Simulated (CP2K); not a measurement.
# PM3 run of AlH2S2Br (SMILES [SH][Al]([SH])[Br])

Aim: the vertical electron affinity of AlH2S2Br at PM3, from 2 runs. 

The calculation is run with CP2K 2026.2.

6 further runs of the same task are left out: 2 that didn't finish, 4 set aside as unsound or not needed.

**1. Starting point**

AlH2S2Br: 6 atoms, total charge 0, spin state singlet. As SMILES, `[SH][Al]([SH])[Br]`. The shape is that of a PBE0-D4/def2-TZVP optimisation. This is one conformer, not always the lowest.

Bond lengths: S1–Al2 2.170 Å, Al2–S3 2.170 Å, Al2–Br4 2.242 Å, S1–H5 1.344 Å, S3–H6 1.345 Å. Angles: S1–Al2–S3 125.0°, S1–Al2–Br4 117.5°, S3–Al2–Br4 117.5°, Al2–S1–H5 93.6°, Al2–S3–H6 93.5°.

**2. Energy and forces at PM3**

cp2k_ase.py reads:

```python
import numpy as np
from ase import Atoms
from ase.calculators.cp2k import CP2K

atoms = Atoms(['S', 'Al', 'S', 'Br', 'H', 'H'],
              positions=[(-0.446300, 1.321800, -1.353700),
                         (0.031500, -0.579100, -0.422600),
                         (0.439700, -0.861700, 1.689800),
                         (0.109300, -2.388600, -1.743400),
                         (-0.374900, 2.001800, -0.196100),
                         (0.282900, 0.441800, 1.979900)])
atoms.set_cell([12.9, 16.4, 15.7])
atoms.center()
template = """
&FORCE_EVAL
   METHOD QS
   &DFT
      CHARGE 0
      MULTIPLICITY 1
      ! Quickstep
      &QS
         METHOD PM3
         EPS_DEFAULT 1.0E-10
         &SE
            &COULOMB
               CUTOFF [angstrom] 50
               RC_RANGE [angstrom] 0
            &END COULOMB
            &EXCHANGE
               CUTOFF [angstrom] 50
               RC_RANGE [angstrom] 0
            &END EXCHANGE
         &END SE
      &END QS
      &POISSON
         PERIODIC NONE
         POISSON_SOLVER ANALYTIC
      &END POISSON
      &SCF
         SCF_GUESS ATOMIC
         EPS_SCF 1.0E-06
         MAX_SCF 30
         &OT ON
            MINIMIZER DIIS
            PRECONDITIONER FULL_ALL
         &END OT
         &OUTER_SCF
            EPS_SCF 1.0E-06
            MAX_SCF 10
         &END OUTER_SCF
      &END SCF
      ! extra output
      &PRINT
         &MOMENTS
            PERIODIC F
            REFERENCE COM
            MAX_MOMENT 1
         &END MOMENTS
         &MO_CUBES
            NLUMO 3
            NHOMO -1
            WRITE_CUBE F
         &END MO_CUBES
         &HIRSHFELD OFF
         &END HIRSHFELD
      &END PRINT
   &END DFT
   ! structure
   &SUBSYS
   &END SUBSYS
&END FORCE_EVAL
"""
calculator = CP2K(command="cp2k.psmp -s", label="calc", inp=template, basis_set=None, basis_set_file=None, potential_file=None, pseudo_potential=None, xc=None, cutoff=None, max_scf=None, charge=None, uks=False,
            force_eval_method=None, print_level="LOW", poisson_solver=None, stress_tensor=False)
atoms.calc = calculator
e = atoms.get_potential_energy()
f = atoms.get_forces()
print(f"energy = {e:.6f} eV")
print("forces (eV/angstrom):")
for s, v in zip(atoms.get_chemical_symbols(), f):
    print(f"{s:2s} {v[0]:10.5f} {v[1]:10.5f} {v[2]:10.5f}")
```

Run with:

```
OMP_NUM_THREADS=1 python cp2k_ase.py
```

What it wrote:

```text
energy = -808.867942 eV
forces (eV/angstrom):
S    -0.03880    0.39050    0.19446
Al    0.00330   -0.07720   -0.05633
S     0.00868    0.30661    0.31380
Br    0.00430   -0.09973   -0.07284
H    -0.03963   -0.11726   -0.38752
H     0.06215   -0.40292    0.00843
```

calc.out (excerpt; [...] marks lines left out):

```text
CP2K| version string:                                       CP2K version 2026.2
[...]
 GLOBAL| Method name                                                        CP2K
[...]
 GLOBAL| Run type                                                   ENERGY_FORCE
[...]
 *** WARNING in qs_kind_types.F:2264 :: Information provided in the input ***
 *** file regarding BASIS for KIND <S> will be ignored!                   ***
 *** WARNING in qs_kind_types.F:2264 :: Information provided in the input ***
 *** file regarding BASIS for KIND <Al> will be ignored!                  ***
 *** WARNING in qs_kind_types.F:2264 :: Information provided in the input ***
 *** file regarding BASIS for KIND <Br> will be ignored!                  ***
 *** WARNING in qs_kind_types.F:2264 :: Information provided in the input ***
 *** file regarding BASIS for KIND <H> will be ignored!                   ***
[...]
                             - Atoms:                                          6
[...]
                             - Spherical basis functions:                     18
[...]
 Number of electrons:                                                         24
[...]
     1 OT DIIS     0.15E+00    0.0     0.43151429       -27.3287084323 -2.73E+01
[...]
     7 OT DIIS     0.15E+00    0.0     0.00000060       -29.7253512174 -2.14E-10
  *** SCF run converged in     7 steps ***
  Core-core repulsion energy [eV]:                            933.57710062027934
  Core Hamiltonian energy [eV]:                             -1304.02084923970278
  Two-electron integral energy [eV]:                         -876.84838725861891
  Electronic energy [eV]:                                   -1742.44504286901201
  Total energy [eV]:                                         -808.86794224873290
  Atomic reference energy [eV]:                               807.34281477524485
  Heat of formation [kcal/mol]:                               -35.17027783864719
[...]
 SE_DIPOLE| Moment [Debye]          0.18902319      -4.39483631      -3.20783080
 SE_DIPOLE| Derivative [a.u.]       0.00000000       0.00000000       0.00000000
 *** WARNING in qs_scf_post_se.F:140 :: Printing of MO cube files not ***
 *** implemented for Semi-Empirical method.                           ***
 ENERGY| Total FORCE_EVAL ( QS ) energy [hartree]            -29.725351217466692
[...]
```

Wall time 1.6 s (1 thread of Arm Neoverse N1, shared host); peak memory 0.14 GiB.

**3. The doublet anion, same level**

cp2k_ase.py reads:

```python
import numpy as np
from ase import Atoms
from ase.calculators.cp2k import CP2K

atoms = Atoms(['S', 'Al', 'S', 'Br', 'H', 'H'],
              positions=[(-0.446300, 1.321800, -1.353700),
                         (0.031500, -0.579100, -0.422600),
                         (0.439700, -0.861700, 1.689800),
                         (0.109300, -2.388600, -1.743400),
                         (-0.374900, 2.001800, -0.196100),
                         (0.282900, 0.441800, 1.979900)])
atoms.set_cell([12.9, 16.4, 15.7])
atoms.center()
inp = """
&FORCE_EVAL
  METHOD QS
  &DFT
    CHARGE -1
    MULTIPLICITY 2
    SPIN_POLARIZED T
    # Quickstep
    &QS
      METHOD PM3
      EPS_DEFAULT 1.0E-10
      &SE
        &COULOMB
          CUTOFF [angstrom] 50
          RC_RANGE [angstrom] 0
        &END COULOMB
        &EXCHANGE
          CUTOFF [angstrom] 50
          RC_RANGE [angstrom] 0
        &END EXCHANGE
      &END SE
    &END QS
    &POISSON
      PERIODIC NONE
      POISSON_SOLVER ANALYTIC
    &END POISSON
    # self-consistent field
    &SCF
      SCF_GUESS ATOMIC
      EPS_SCF 1.0E-06
      MAX_SCF 150
      ADDED_MOS 2
      &DIAGONALIZATION
        ALGORITHM STANDARD
      &END DIAGONALIZATION
      &MIXING
        METHOD DIRECT_P_MIXING
        ALPHA 0.4
      &END MIXING
    &END SCF
    &PRINT
      &MOMENTS
        PERIODIC F
        REFERENCE COM
        MAX_MOMENT 1
      &END MOMENTS
      &MO ON
        ENERGIES T
        OCCUPATION_NUMBERS T
        NDIGITS 6
        &EACH
          QS_SCF 0
        &END EACH
        ADD_LAST NUMERIC
      &END MO
      &HIRSHFELD OFF
      &END HIRSHFELD
    &END PRINT
  &END DFT
  # structure
  &SUBSYS
  &END SUBSYS
&END FORCE_EVAL
"""
cp2k = CP2K(command="cp2k.psmp -s", label="qs", inp=inp, basis_set=None, basis_set_file=None, potential_file=None, pseudo_potential=None, xc=None, cutoff=None, max_scf=None, charge=None, uks=False,
            force_eval_method=None, print_level="LOW", poisson_solver=None, stress_tensor=False)
atoms.calc = cp2k
e = atoms.get_potential_energy()
f = atoms.get_forces()
print(f"energy = {e:.6f} eV")
print("forces (eV/angstrom):")
for s, v in zip(atoms.get_chemical_symbols(), f):
    print(f"{s:2s} {v[0]:10.5f} {v[1]:10.5f} {v[2]:10.5f}")
```

Run with:

```
OMP_NUM_THREADS=1 python cp2k_ase.py
```

What it wrote:

```text
energy = -812.302554 eV
forces (eV/angstrom):
S    -0.02435    0.52319    0.41818
Al    0.01204   -0.28076   -0.20512
S    -0.02228    0.55869    0.37118
Br    0.02047   -0.47554   -0.34706
H    -0.07347    0.05543   -0.42153
H     0.08759   -0.38101    0.18435
```

qs.out (excerpt; [...] marks lines left out):

```text
CP2K| version string:                                       CP2K version 2026.2
[...]
 GLOBAL| Method name                                                        CP2K
[...]
 GLOBAL| Run type                                                   ENERGY_FORCE
[...]
 *** WARNING in qs_kind_types.F:2264 :: Information provided in the input ***
 *** file regarding BASIS for KIND <S> will be ignored!                   ***
 *** WARNING in qs_kind_types.F:2264 :: Information provided in the input ***
 *** file regarding BASIS for KIND <Al> will be ignored!                  ***
 *** WARNING in qs_kind_types.F:2264 :: Information provided in the input ***
 *** file regarding BASIS for KIND <Br> will be ignored!                  ***
 *** WARNING in qs_kind_types.F:2264 :: Information provided in the input ***
 *** file regarding BASIS for KIND <H> will be ignored!                   ***
[...]
                             - Atoms:                                          6
[...]
                             - Spherical basis functions:                     18
[...]
 Number of electrons:                                                         13
[...]
     1 P_Mix/Diag. 0.40E+00    0.0     0.44988975       -27.2959157214 -2.73E+01
[...]
    39 DIIS/Diag.  0.14E-06    0.0     0.00000024       -29.8515708985  1.67E-13
  *** SCF run converged in    39 steps ***
  Core-core repulsion energy [eV]:                            933.57710062027934
  Core Hamiltonian energy [eV]:                             -1333.81053367849563
  Two-electron integral energy [eV]:                         -824.13824276352830
  Electronic energy [eV]:                                   -1745.87965506025989
  Total energy [eV]:                                         -812.30255443998055
  Atomic reference energy [eV]:                               807.34281477524485
  Heat of formation [kcal/mol]:                              -114.37432283425909
[...]
 SE_DIPOLE| Moment [Debye]          0.03549749      -0.82476347      -0.60206303
 SE_DIPOLE| Derivative [a.u.]       0.00000000       0.00000000       0.00000000
 ENERGY| Total FORCE_EVAL ( QS ) energy [hartree]            -29.851570898489253
[...]
```

Run time: 1.3 s. Hardware: 1 thread of Arm Neoverse N1, shared host; peak memory 0.13 GiB.

**4. Results**

At PM3:

| quantity | value |
| --- | --- |
| singlet AlH2S2Br: total energy | -29.72535 Eh |
| singlet AlH2S2Br: dipole moment | 5.44 D |
| singlet AlH2S2Br: heat of formation | -35.2 kcal/mol |
| doublet anion: total energy | -29.85157 Eh |
| doublet anion: HOMO energy (highest over α and β) | -3.82 eV |
| doublet anion: LUMO energy (lowest over α and β) | 1.15 eV |
| doublet anion: heat of formation | -114.4 kcal/mol |
| vertical electron affinity (to the doublet anion) | 3.435 eV |

What this shows: At fixed nuclei the extra electron is bound by 3.43 eV (331 kJ/mol). A minimal valence basis can't be trusted even for the sign of an electron affinity.
